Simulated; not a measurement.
# Sb3O: a trial structure relaxed, part 3 of 3

Where does Sb3O go from the start given, K3N type (P6_3/mcm, No. 193)?

DFT PBE, scalar-relativistic, plane waves, PAW. Earlier steps stand in the parts before.

## Step 4: Relaxing cell and atoms

Contents of input.yaml:

```yaml
crystal:
  lattice:
    - [5.886552849, 0.0, 0.0]
    - [-2.9432764245, 5.097904308, 0.0]
    - [0.0, 0.0, 5.6238588867]
  atoms:
    - { symbol: Sb, position: [0.3563318998, 0.0, 0.25] }
    - { symbol: Sb, position: [0.3563318998, 0.3563318998, 0.75] }
    - { symbol: Sb, position: [0.0, 0.3563318998, 0.25] }
    - { symbol: Sb, position: [0.6436681002, 0.0, 0.75] }
    - { symbol: Sb, position: [0.6436681002, 0.6436681002, 0.25] }
    - { symbol: Sb, position: [0.0, 0.6436681002, 0.75] }
    - { symbol: O, position: [0.0, 0.0, 0.0] }
    - { symbol: O, position: [0.0, 0.0, 0.5] }
basis:
  ecutwfc: 420
kpoints:
  mp_grid: { grid: [6, 6, 8] }
hamiltonian:
  xc: pbe
scf:
  occupations: { method: gaussian, width: 0.1 }
output:
  forces: true
  stress: true
  eigenvalues: true
relax:
  adjacent_minimum: "off"
  f_tol: 0.01
  max_steps: 80
  cell: { stress_tol: 0.05 }
```

Run with:

```console
dft run input.yaml --threads 1 --pin off --max-ram 2560MiB --backend cpu --events-out ev --progress --plain --runs-dir out
```

Log:

```text
Warning: RAYON_NUM_THREADS=1 ignored (pool sized by the plan → 1); use --threads N
Engine: dft, x86_64-unknown-linux-gnu
Pseudopotentials: kind: paw
Pseudopotential: Sb, paw, valence charge 15, recommended cutoff 420 eV (normal), Sb.paw
Pseudopotential: O, paw, valence charge 6, recommended cutoff 420 eV (normal), O.paw
Functional definition: PBE
  parameter kappa = 0.804
  parameter beta = 0.06672455060314922
  exchange = pbe_x(kappa = kappa, mu = beta*pi^2/3)
  correlation = pbe_c(beta = beta)
Crystal: 8 atoms, lattice volume = 168.767 Å³
Basis set: ecut = 420 eV, 3295 PW (Γ), exchange–correlation on 80×80×80 points (8 copies of the dense FFT grid, shifted against one another)
Bands: 62, of which v1, the nominal top of the filled ones, is band 51 counted from 1 (50 counted from 0)
Symmetry: 24 space group operations
Space group: P63/mcm (ITA 193), of the structure as read, at distance tolerance 5.5e-5 Å
k-points: 35 of 288
Non-local potential: Sb, projectors of the file, l = 0: 2, l = 1: 2, l = 2: 2, l = 3: 2
Non-local potential: O, projectors of the file, l = 0: 2, l = 1: 2, l = 2: 1
PAW form: soft (Blöchl's): semilocal exchange-correlation on the pseudo side does not see the compensation charge
PAW one-centre angular grid: Sb, 590 points (default); XC on 64 Gauss nodes
PAW one-centre angular grid: O, 110 points (default); XC on 64 Gauss nodes
Initial density: superposition of atomic densities (neutral atoms: chi_scale 0, normalization atom), corrected by the library's trained network
Initial wavefunctions: pseudopotential atomic-orbital guess
Functional: x = pbe(κ = 0.804, μ = 0.2195149727645171), c = pbe(β = 0.06672455060314922)
SCF iter   1: F=—  HF=-40037.280579 eV  |F-HF|=—  |Δ(HF+E_count)|=         —  Δρ=2.97e-3  dr2=1.91e-2  ethr=1.77e-3  ⟨swp⟩=7.7  Hψ=8760  notcnv=0  defer=6
preconditioner: auto → Kerker (q_TF=auto, 2.509 Å⁻¹)  [metal: Δε(μ)=0.023 eV  Ē_g=8.166 eV  σ=0.100 eV  W_gap=0.13  n_scr=46 (ndim 8)  ℏωp=18.0 eV  f_vac=0.000  D(μ)=3.28/eV (n_scr^D=20)]
SCF iter   2: F=—  HF=-40037.275567 eV  |F-HF|=—  |Δ(HF+E_count)|=   5.01e-3  Δρ=1.67e-3  dr2=7.49e-3  ethr=1.87e-5  ⟨swp⟩=2.8  Hψ=4388  notcnv=0  defer=6
SCF iter   3: F=—  HF=-40037.275264 eV  |F-HF|=—  |Δ(HF+E_count)|=   3.03e-4  Δρ=4.65e-4  dr2=7.06e-4  ethr=7.34e-6  ⟨swp⟩=2.2  Hψ=2463  notcnv=0  defer=6
SCF iter   4: F=—  HF=-40037.275114 eV  |F-HF|=—  |Δ(HF+E_count)|=   1.50e-4  Δρ=2.60e-4  dr2=1.39e-4  ethr=6.92e-7  ⟨swp⟩=2.3  Hψ=2901  notcnv=0  defer=6
SCF iter   5: F=—  HF=-40037.275073 eV  |F-HF|=—  |Δ(HF+E_count)|=   4.11e-5  Δρ=6.78e-5  dr2=1.01e-5  ethr=1.36e-7  ⟨swp⟩=2.0  Hψ=3798  notcnv=0  defer=6
SCF iter   6: F=—  HF=-40037.275041 eV  |F-HF|=—  |Δ(HF+E_count)|=   3.25e-5  Δρ=1.70e-5  dr2=4.12e-7  ethr=9.93e-9  ⟨swp⟩=2.0  Hψ=3794  notcnv=0  defer=6
SCF iter   7: F=-40037.275041 eV  HF=-40037.275041 eV  |F-HF|=2.20e-8  |Δ(HF+E_count)|=   1.34e-7  Δρ=4.29e-6  dr2=3.88e-8  ethr=9.80e-11  ⟨swp⟩=9.5  Hψ=8789  notcnv=0
SCF 1 converged in 7 iterations: F = -40037.275041 eV  dr2 = 3.88e-8
relax step   1: F+E_penalty+E_count = -40037.27504079 eV  Δ(F+E_penalty+E_count) = +0.000e0 eV  max|allowed force component| = 1.038e-1 eV/Å  Δτ_max = 0.0000 Å  P = +0.598 GPa  Ω = 168.767 Å³  (7 SCF iters, dr2 threshold 1.00e-7 eV, accepted)
Crystal: 8 atoms, lattice volume = 182.904 Å³
Basis set: ecut = 420 eV, 3553 PW (Γ), exchange–correlation on 80×80×80 points (8 copies of the dense FFT grid, shifted against one another)
Initial density: handed on by an earlier stage of this run
Initial wavefunctions: those handed on with the density
iter 1 solved again at ethr=5.57e-5 eV; its pass at ethr=3.10e-3 eV (dr2=5.68e-2 eV) is discarded
SCF iter   1: F=—  HF=-40037.004332 eV  |F-HF|=—  |Δ(HF+E_count)|=         —  Δρ=5.71e-3  dr2=5.56e-2  ethr=5.57e-5  ⟨swp⟩=1.5  Hψ=12057  notcnv=0
preconditioner: auto → Kerker (q_TF=auto, 2.475 Å⁻¹)  [metal: Δε(μ)=0.064 eV  Ē_g=7.262 eV  σ=0.100 eV  W_gap=0.34  n_scr=46 (ndim 8)  ℏωp=16.9 eV  f_vac=0.000  D(μ)=2.11/eV (n_scr^D=8)]
SCF iter   2: F=—  HF=-40036.997949 eV  |F-HF|=—  |Δ(HF+E_count)|=   6.38e-3  Δρ=3.08e-3  dr2=1.69e-2  ethr=5.45e-5  ⟨swp⟩=1.0  Hψ=2170  notcnv=0
SCF iter   3: F=—  HF=-40036.996426 eV  |F-HF|=—  |Δ(HF+E_count)|=   1.52e-3  Δρ=5.69e-4  dr2=8.14e-4  ethr=1.66e-5  ⟨swp⟩=2.9  Hψ=3914  notcnv=0
SCF iter   4: F=—  HF=-40036.996440 eV  |F-HF|=—  |Δ(HF+E_count)|=   1.48e-5  Δρ=1.79e-4  dr2=6.82e-5  ethr=7.99e-7  ⟨swp⟩=2.8  Hψ=2981  notcnv=0
SCF iter   5: F=—  HF=-40036.996367 eV  |F-HF|=—  |Δ(HF+E_count)|=   7.36e-5  Δρ=3.87e-5  dr2=2.91e-6  ethr=6.68e-8  ⟨swp⟩=2.1  Hψ=3915  notcnv=0
SCF iter   6: F=-40036.996367 eV  HF=-40036.996367 eV  |F-HF|=7.47e-8  |Δ(HF+E_count)|=   2.18e-7  Δρ=1.09e-5  dr2=3.42e-7  ethr=7.84e-10  ⟨swp⟩=6.8  Hψ=8604  notcnv=0
SCF 2 converged in 6 iterations: F = -40036.996367 eV  dr2 = 3.42e-7
relax step   2: F+E_penalty+E_count = -40036.99636686 eV  Δ(F+E_penalty+E_count) = +2.787e-1 eV  max|allowed force component| = 5.329e-1 eV/Å  Δτ_max = 0.1072 Å  P = -3.072 GPa  Ω = 182.904 Å³  energy of the carried Pulay correction = -1.453e-2 eV  (6 SCF iters, dr2 threshold 8.00e-7 eV, rejected (line search))
Crystal: 8 atoms, lattice volume = 171.015 Å³
Basis set: ecut = 420 eV, 3331 PW (Γ), exchange–correlation on 80×80×80 points (8 copies of the dense FFT grid, shifted against one another)
iter 1 solved again at ethr=3.07e-5 eV; its pass at ethr=3.10e-3 eV (dr2=3.13e-2 eV) is discarded
SCF iter   1: F=—  HF=-40037.287477 eV  |F-HF|=—  |Δ(HF+E_count)|=         —  Δρ=4.74e-3  dr2=3.36e-2  ethr=3.07e-5  ⟨swp⟩=2.0  Hψ=10859  notcnv=0
preconditioner: auto → Kerker (q_TF=auto, 2.503 Å⁻¹)  [metal: Δε(μ)=0.016 eV  Ē_g=7.523 eV  σ=0.100 eV  W_gap=0.09  n_scr=46 (ndim 8)  ℏωp=17.5 eV  f_vac=0.000  D(μ)=3.05/eV (n_scr^D=20)]
SCF iter   2: F=—  HF=-40037.283665 eV  |F-HF|=—  |Δ(HF+E_count)|=   3.81e-3  Δρ=2.58e-3  dr2=1.04e-2  ethr=3.07e-5  ⟨swp⟩=1.0  Hψ=2170  notcnv=0
SCF iter   3: F=—  HF=-40037.282692 eV  |F-HF|=—  |Δ(HF+E_count)|=   9.73e-4  Δρ=4.46e-4  dr2=4.22e-4  ethr=1.02e-5  ⟨swp⟩=3.0  Hψ=4002  notcnv=0
SCF iter   4: F=—  HF=-40037.282703 eV  |F-HF|=—  |Δ(HF+E_count)|=   1.06e-5  Δρ=1.30e-4  dr2=3.43e-5  ethr=4.14e-7  ⟨swp⟩=2.3  Hψ=2565  notcnv=0
SCF iter   5: F=—  HF=-40037.282671 eV  |F-HF|=—  |Δ(HF+E_count)|=   3.20e-5  Δρ=2.88e-5  dr2=1.15e-6  ethr=3.36e-8  ⟨swp⟩=2.5  Hψ=4107  notcnv=0
SCF iter   6: F=—  HF=-40037.282672 eV  |F-HF|=—  |Δ(HF+E_count)|=   9.58e-7  Δρ=7.01e-6  dr2=9.04e-8  ethr=1.13e-9  ⟨swp⟩=2.2  Hψ=3041  notcnv=0
SCF iter   7: F=—  HF=-40037.282672 eV  |F-HF|=—  |Δ(HF+E_count)|=   2.42e-8  Δρ=2.03e-6  dr2=8.32e-9  ethr=8.87e-11  ⟨swp⟩=2.2  Hψ=3131  notcnv=0
SCF iter   8: F=—  HF=-40037.282672 eV  |F-HF|=—  |Δ(HF+E_count)|=   1.49e-9  Δρ=4.98e-7  dr2=8.08e-10  ethr=8.16e-12  ⟨swp⟩=2.1  Hψ=2927  notcnv=0
SCF iter   9: F=—  HF=-40037.282672 eV  |F-HF|=—  |Δ(HF+E_count)|=  1.46e-11  Δρ=1.71e-7  dr2=9.09e-11  ethr=1.00e-12  ⟨swp⟩=5.1  Hψ=7013  notcnv=0
SCF iter  10: F=-40037.282672 eV  HF=-40037.282672 eV  |F-HF|=7.28e-12  |Δ(HF+E_count)|=  1.46e-11  Δρ=4.66e-8  dr2=5.16e-12  ethr=1.00e-12  ⟨swp⟩=4.0  Hψ=6587  notcnv=0
SCF 3 converged in 10 iterations: F = -40037.282672 eV  dr2 = 5.16e-12
relax step   3: F+E_penalty+E_count = -40037.28267168 eV  Δ(F+E_penalty+E_count) = -7.631e-3 eV  max|allowed force component| = 2.780e-3 eV/Å  Δτ_max = 0.0181 Å  P = -0.158 GPa  Ω = 171.015 Å³  energy of the carried Pulay correction = -2.391e-3 eV  (10 SCF iters, accepted)
[... 12 lines left out ...]
relax step   4: F+E_penalty+E_count = -40037.28319724 eV  Δ(F+E_penalty+E_count) = -5.256e-4 eV  max|allowed force component| = 5.156e-3 eV/Å  Δτ_max = 0.0002 Å  P = -0.064 GPa  Ω = 170.788 Å³  energy of the carried Pulay correction = -2.152e-3 eV  (6 SCF iters, dr2 threshold 1.97e-7 eV, accepted)
[... 12 lines left out ...]
relax step   5: F+E_penalty+E_count = -40037.28339907 eV  Δ(F+E_penalty+E_count) = -2.018e-4 eV  max|allowed force component| = 5.155e-3 eV/Å  Δτ_max = 0.0010 Å  P = +0.024 GPa  Ω = 170.635 Å³  energy of the carried Pulay correction = -1.990e-3 eV  (6 SCF iters, dr2 threshold 2.79e-8 eV, accepted)
[... 17 lines left out ...]
relax step   6: F+E_penalty+E_count = -40037.28558641 eV  Δ(F+E_penalty+E_count) = -2.187e-3 eV  max|allowed force component| = 5.202e-3 eV/Å  Δτ_max = 0.0000 Å  P = +0.040 GPa  Ω = 170.635 Å³  stress off target by 6.27e-2 GPa  SCF on the basis re-selected at this cell (its energy is not comparable with the rows above)  (9 SCF iters)
[... 13 lines left out ...]
relax step   7: F+E_penalty+E_count = -40037.28554362 eV  Δ(F+E_penalty+E_count) = +4.279e-5 eV  max|allowed force component| = 1.724e-4 eV/Å  Δτ_max = 0.0002 Å  P = +0.002 GPa  Ω = 170.705 Å³  energy of the carried Pulay correction = -7.330e-5 eV  (6 SCF iters, dr2 threshold 9.83e-9 eV, accepted)
iter 1 solved again at ethr=3.73e-7 eV; its pass at ethr=3.10e-3 eV (dr2=3.80e-4 eV) is discarded
SCF iter   1: F=—  HF=-40037.285660 eV  |F-HF|=—  |Δ(HF+E_count)|=         —  Δρ=3.44e-6  dr2=5.43e-9  ethr=3.73e-7  ⟨swp⟩=3.0  Hψ=13669  notcnv=0
eigensolver tolerance schedule: the retry pair's looser diagonalisation over-reported the residual by 70057.16 of it (diagonalisation noise at an unbounded share of the residual, at the tolerance the schedule requests for it); recorded, not acted on — ethr = c·dr2/N_el stays at c = 1.0e-1
preconditioner: auto → Kerker (q_TF=auto, 2.504 Å⁻¹)  [metal: Δε(μ)=0.019 eV  Ē_g=7.537 eV  σ=0.100 eV  W_gap=0.11  n_scr=46 (ndim 8)  ℏωp=17.5 eV  f_vac=0.000  D(μ)=2.94/eV (n_scr^D=20)]
SCF iter   2: F=—  HF=-40037.285636 eV  |F-HF|=—  |Δ(HF+E_count)|=   2.40e-5  Δρ=1.42e-6  dr2=6.08e-10  ethr=5.32e-12  ⟨swp⟩=4.0  Hψ=6147  notcnv=0
SCF iter   3: F=—  HF=-40037.285636 eV  |F-HF|=—  |Δ(HF+E_count)|=   1.32e-9  Δρ=7.58e-7  dr2=1.92e-10  ethr=1.00e-12  ⟨swp⟩=1.1  Hψ=2174  notcnv=0
iter 4 did not close the SCF: its close was put off for the readings that it lacked (scf_convergence_deferred on its scf_iter line)
SCF iter   4: F=-40037.285636 eV  HF=-40037.285636 eV  |F-HF|=2.91e-11  |Δ(HF+E_count)|=  5.68e-10  Δρ=1.21e-7  dr2=1.57e-11  ethr=1.00e-12  ⟨swp⟩=1.0  Hψ=2170  notcnv=0
iter 5 did not close the SCF: its close was put off for the readings that it lacked (scf_convergence_deferred on its scf_iter line)
SCF iter   5: F=-40037.285636 eV  HF=-40037.285636 eV  |F-HF|=1.46e-11  |Δ(HF+E_count)|=  2.91e-11  Δρ=4.67e-8  dr2=3.02e-12  ethr=1.00e-12  ⟨swp⟩=1.0  Hψ=2170  notcnv=0
iter 6 did not close the SCF: its close was put off for the readings that it lacked (scf_convergence_deferred on its scf_iter line)
SCF iter   6: F=-40037.285636 eV  HF=-40037.285636 eV  |F-HF|=7.28e-12  |Δ(HF+E_count)|=  2.18e-11  Δρ=1.71e-8  dr2=3.12e-13  ethr=1.00e-12  ⟨swp⟩=1.0  Hψ=2170  notcnv=0
iter 7 did not close the SCF: its close was put off for the readings that it lacked (scf_convergence_deferred on its scf_iter line)
SCF iter   7: F=-40037.285636 eV  HF=-40037.285636 eV  |F-HF|=7.28e-12  |Δ(HF+E_count)|=    0.00e0  Δρ=6.76e-9  dr2=5.07e-14  ethr=1.00e-12  ⟨swp⟩=1.0  Hψ=2170  notcnv=0
SCF iter   8: F=-40037.285636 eV  HF=-40037.285636 eV  |F-HF|=7.28e-12  |Δ(HF+E_count)|=  7.28e-12  Δρ=3.23e-9  dr2=1.26e-14  ethr=1.00e-12  ⟨swp⟩=1.2  Hψ=4501  notcnv=0
SCF 8 converged in 8 iterations: F = -40037.285636 eV  dr2 = 1.26e-14
relax step   8: F+E_penalty+E_count = -40037.28563593 eV  Δ(F+E_penalty+E_count) = -9.232e-5 eV  max|allowed force component| = 1.743e-4 eV/Å  Δτ_max = 0.0000 Å  P = +0.002 GPa  Ω = 170.705 Å³  stress off target by 4.25e-3 GPa  SCF on the basis re-selected at this cell (its energy is not comparable with the rows above)  (8 SCF iters)
basis re-selected at this cell: Δ(F+E_penalty+E_count) = -9.232e-5 eV, ΔP = +0.000 GPa vs the last step (what re-selecting the basis moved, of the pressure what is left beyond the Pulay correction that the steps carried, after the strain that the cell walked since its last selection, with what the two solves' SCF thresholds leave and, on support functions, any second-order correction that the steps lacked; it is no measure of the basis error at this ecutwfc). This SCF's stress stands 4.25e-3 GPa from its target on what of the cell is left free (relax.cell.stress_tol is 5.00e-2 GPa) and its largest allowed force component is 1.74e-4 eV/Å (relax.f_tol is 1.00e-2 eV/Å): within both
SCF converged after 8 iterations
Free energy (F): -40037.285636 eV
Harris-Foulkes:  -40037.285636 eV  (|F-HF|=7.28e-12)
Internal energy: -40037.270932 eV  (E = F + TS)
E sigma→0 (E₀):  -40037.278284 eV
Entropy (-TS):   -0.014704 eV (-1.838 meV/atom)
Fermi energy:    11.662924 eV
--- Per-component energies (eV) ---
  E_band       = -827.032036
  E_kinetic    = 1584.372040
  E_local      = -9026.536831  (includes V_loc(G=0)·N_el)
  E_nonlocal   = 2263.633309
  E_hartree    = 4069.719289
  E_xc         = -978.432119
  E_vxc        = -765.824637  (∫ρ·V_xc dr)
  E_paw        = -27758.801092  (= ΣΔE_a)
  E_vpaw       = -3022.119112  (= ΣTr[D̂ρ^β])
  E_aug_tail   = 0.004612  (compensation charges beyond the density's cutoff)
  E_ewald      = -10191.230140
  E_smearing   = -0.014704  (= −TS)
  E_closure    = 0.000000  (closes the sum)
  Σ components = -40037.285636   (vs F -40037.285636, Δ=0.00e0)
--- Forces (eV/Å), atoms counted from 1 ---
  atom   1  Sb     0.00017430     0.00000000     0.00000000
  atom   2  Sb     0.00008715     0.00015094    -0.00000000
  atom   3  Sb    -0.00008715     0.00015094     0.00000000
  atom   4  Sb    -0.00017430     0.00000000    -0.00000000
  atom   5  Sb    -0.00008715    -0.00015094     0.00000000
  atom   6  Sb     0.00008715    -0.00015094    -0.00000000
  atom   7  O      0.00000000     0.00000000    -0.00000000
  atom   8  O     -0.00000000     0.00000000     0.00000000
  max |Σ_I F_I| component: 2.77e-17 eV/Å
--- Stress (GPa, compression-positive) ---
        0.004250       0.000000       0.000000
        0.000000       0.004250      -0.000000
        0.000000      -0.000000      -0.002990
  P = ⅓ Tr σ = 0.0018 GPa (0.018 kbar)
--- Band table (eV; the first three rows and the last of 35) ---
  k-point 0: bands = ["-17.6905", "-17.6670", "-17.6670", "-17.6619", "-17.6563", "-17.6563", "-17.6562", "-17.6485", "-17.6485", "-17.6310", "-17.6310", "-17.6308", "-17.6308", "-17.6231", "-17.6178", "-17.6176", "-17.6176", "-17.6065", "-17.6041", "-17.5927", "-17.5808", "-17.5808", "-17.5755", "-17.5755", "-17.5702", "-17.5615", "-17.5615", "-17.5536", "-17.5405", "-17.5405", "-6.9494", "-6.0506", "-0.0736", "2.0730", "2.9890", "2.9890", "3.2818", "3.2818", "6.7765", "6.8665", "6.9817", "7.2774", "7.2774", "8.2439", "8.2439", "9.4638", "9.6217", "9.6217", "10.0691", "10.4834", "10.4834", "11.3689", "11.3689", "11.5342", "14.2832", "14.2832", "15.0197", "15.0521", "15.0521", "15.6830", "17.0928", "17.2906"]
  k-point 1: bands = ["-17.6879", "-17.6682", "-17.6682", "-17.6621", "-17.6557", "-17.6554", "-17.6554", "-17.6505", "-17.6505", "-17.6346", "-17.6346", "-17.6295", "-17.6295", "-17.6205", "-17.6173", "-17.6160", "-17.6160", "-17.6072", "-17.6069", "-17.5917", "-17.5775", "-17.5775", "-17.5753", "-17.5753", "-17.5710", "-17.5618", "-17.5618", "-17.5563", "-17.5407", "-17.5407", "-6.9194", "-6.0900", "-0.0148", "1.9579", "3.0317", "3.0317", "3.3132", "3.3132", "6.3659", "7.0557", "7.0627", "7.0627", "7.6502", "7.8724", "7.8724", "9.1672", "9.8424", "9.8613", "9.8613", "10.7899", "10.7899", "11.5790", "11.5790", "11.7997", "14.3258", "14.3258", "15.1491", "15.1491", "15.3823", "15.4977", "16.3904", "17.1679"]
  k-point 2: bands = ["-17.6812", "-17.6701", "-17.6701", "-17.6626", "-17.6561", "-17.6561", "-17.6538", "-17.6535", "-17.6535", "-17.6403", "-17.6403", "-17.6258", "-17.6258", "-17.6161", "-17.6156", "-17.6149", "-17.6149", "-17.6132", "-17.6080", "-17.5890", "-17.5744", "-17.5744", "-17.5733", "-17.5704", "-17.5704", "-17.5638", "-17.5621", "-17.5621", "-17.5419", "-17.5419", "-6.8324", "-6.1994", "0.1593", "1.6480", "3.1488", "3.1488", "3.3885", "3.3885", "6.3154", "6.6558", "6.6558", "7.2150", "7.2150", "7.2755", "8.5290", "8.7700", "9.3106", "10.3295", "10.3295", "11.0066", "11.0066", "12.3604", "12.4359", "12.4359", "14.4766", "14.4766", "14.9201", "15.0206", "15.3968", "15.3968", "16.3213", "16.8356"]
  k-point 34: bands = ["-17.6800", "-17.6800", "-17.6695", "-17.6695", "-17.6695", "-17.6695", "-17.6563", "-17.6563", "-17.6405", "-17.6405", "-17.6405", "-17.6405", "-17.6234", "-17.6234", "-17.6234", "-17.6234", "-17.6091", "-17.6091", "-17.5779", "-17.5779", "-17.5779", "-17.5779", "-17.5665", "-17.5665", "-17.5557", "-17.5557", "-17.5533", "-17.5533", "-17.5533", "-17.5533", "-6.5064", "-6.5064", "1.5876", "1.5876", "1.5876", "1.5876", "3.1467", "3.1467", "7.1789", "7.1789", "7.1789", "7.1789", "7.5392", "7.5392", "9.9660", "9.9660", "9.9660", "9.9660", "10.8262", "10.8262", "12.4960", "12.4960", "12.4960", "12.4960", "13.6132", "13.6132", "14.6609", "14.6609", "15.3565", "15.3565", "15.3565", "15.3565"]
--- Relaxed structure (6 steps of the walk, 5 accepted, 2 SCFs on fresh bases) ---
  F+E_penalty+E_count = -40037.28563593 eV   max|allowed force component| = 1.743e-4 eV/Å   (the final SCF, on the basis selected at the relaxed cell)
  cell:  # Å, volume = 170.7047 Å³
    - [5.927351091060602, -3.0110103336346228e-33, 4.103009113256548e-34]
    - [-2.963675545530301, 5.1332366220078915, 4.279721867886328e-19]
    - [5.226543696138216e-34, 4.7212639557898555e-19, 5.6103965306644215]
  atoms:
    - { symbol: Sb, position: [0.3531564559751516, 5.316901352919718e-21, 0.25000000000000006] }
    - { symbol: Sb, position: [0.35315645597515155, 0.35315645597515155, 0.7500000000000001] }
    - { symbol: Sb, position: [-2.776707241653506e-17, 0.35315645597515155, 0.25000000000000006] }
    - { symbol: Sb, position: [0.6468435440248484, 5.316901352919874e-21, 0.7500000000000001] }
    - { symbol: Sb, position: [0.6468435440248486, 0.6468435440248486, 0.25000000000000006] }
    - { symbol: Sb, position: [5.5476660828539383e-17, 0.6468435440248486, 0.7500000000000001] }
    - { symbol: O, position: [5.536307952112626e-21, 5.316901352919786e-21, -4.3810419303910715e-36] }
    - { symbol: O, position: [5.536307952112634e-21, 5.316901352919784e-21, 0.5000000000000001] }
```

It took 2 min on 1 thread of Intel Xeon 6975P-C (Granite Rapids), shared host; peak memory 0.62 GiB.

The steps of the relaxation:

| step | E - E(step 1) (eV/cell) | largest force component (eV/Å) | pressure (GPa) | volume (Å³) |
| --- | --- | --- | --- | --- |
| 1 | 0.0000 | 0.1038 | 0.60 | 168.77 |
| 2 | 0.2787 | 0.5329 | -3.07 | 182.90 |
| 3 | -0.0076 | 0.0028 | -0.16 | 171.01 |
| 4 | -0.0082 | 0.0052 | -0.06 | 170.79 |
| 5 | -0.0084 | 0.0052 | 0.02 | 170.64 |
| 6 | -0.0105 | 0.0052 | 0.04 | 170.64 |
| 7 | -0.0105 | 0.0002 | 0.00 | 170.70 |
| 8 | -0.0106 | 0.0002 | 0.00 | 170.70 |

Step 1 is the start. Steps 6, 8 each repeat the geometry before them on a plane-wave basis chosen anew, so the energy can jump there without any move. Step 2 was tried and not accepted.

|  | before | after | change |
| --- | --- | --- | --- |
| a (Å) | 5.887 | 5.927 | +0.7 % |
| b (Å) | 5.887 | 5.927 | +0.7 % |
| c (Å) | 5.624 | 5.610 | -0.2 % |
| volume (Å³/atom) | 21.10 | 21.34 | +1.1 % |
| shortest distance (Å) | 2.525 | 2.520 | -0.2 % |
| space group (0.01 Å) | P6_3/mcm | P6_3/mcm | same |

Forces and stress were held to the start's 24 operations: a distortion of lower symmetry was not tested.

## Step 5: Results

What follows sums up all 3 parts. Changes of volume or cell count from the first structure of part 1.

Formation energies count from the elements, computed with the same settings in runs not shown here.

| quantity | value |
| --- | --- |
| cell | a = 5.927 Å, b = 5.927 Å, c = 5.610 Å, α = 90.00°, β = 90.00°, γ = 120.00° |
| space group | P6_3/mcm (No. 193) |
| volume | 21.34 Å³/atom |
| gap on the mesh | none (metal) |
| formation energy from the elements | -0.052 eV/atom |

What this shows: The space group stayed P6_3/mcm, and from the first guess the volume went from 30.70 to 21.34 Å³/atom. With -0.05 eV/atom it lies under the elements, which doesn't yet make it stable against other compounds of them. Spin-orbit coupling is left out for Sb.
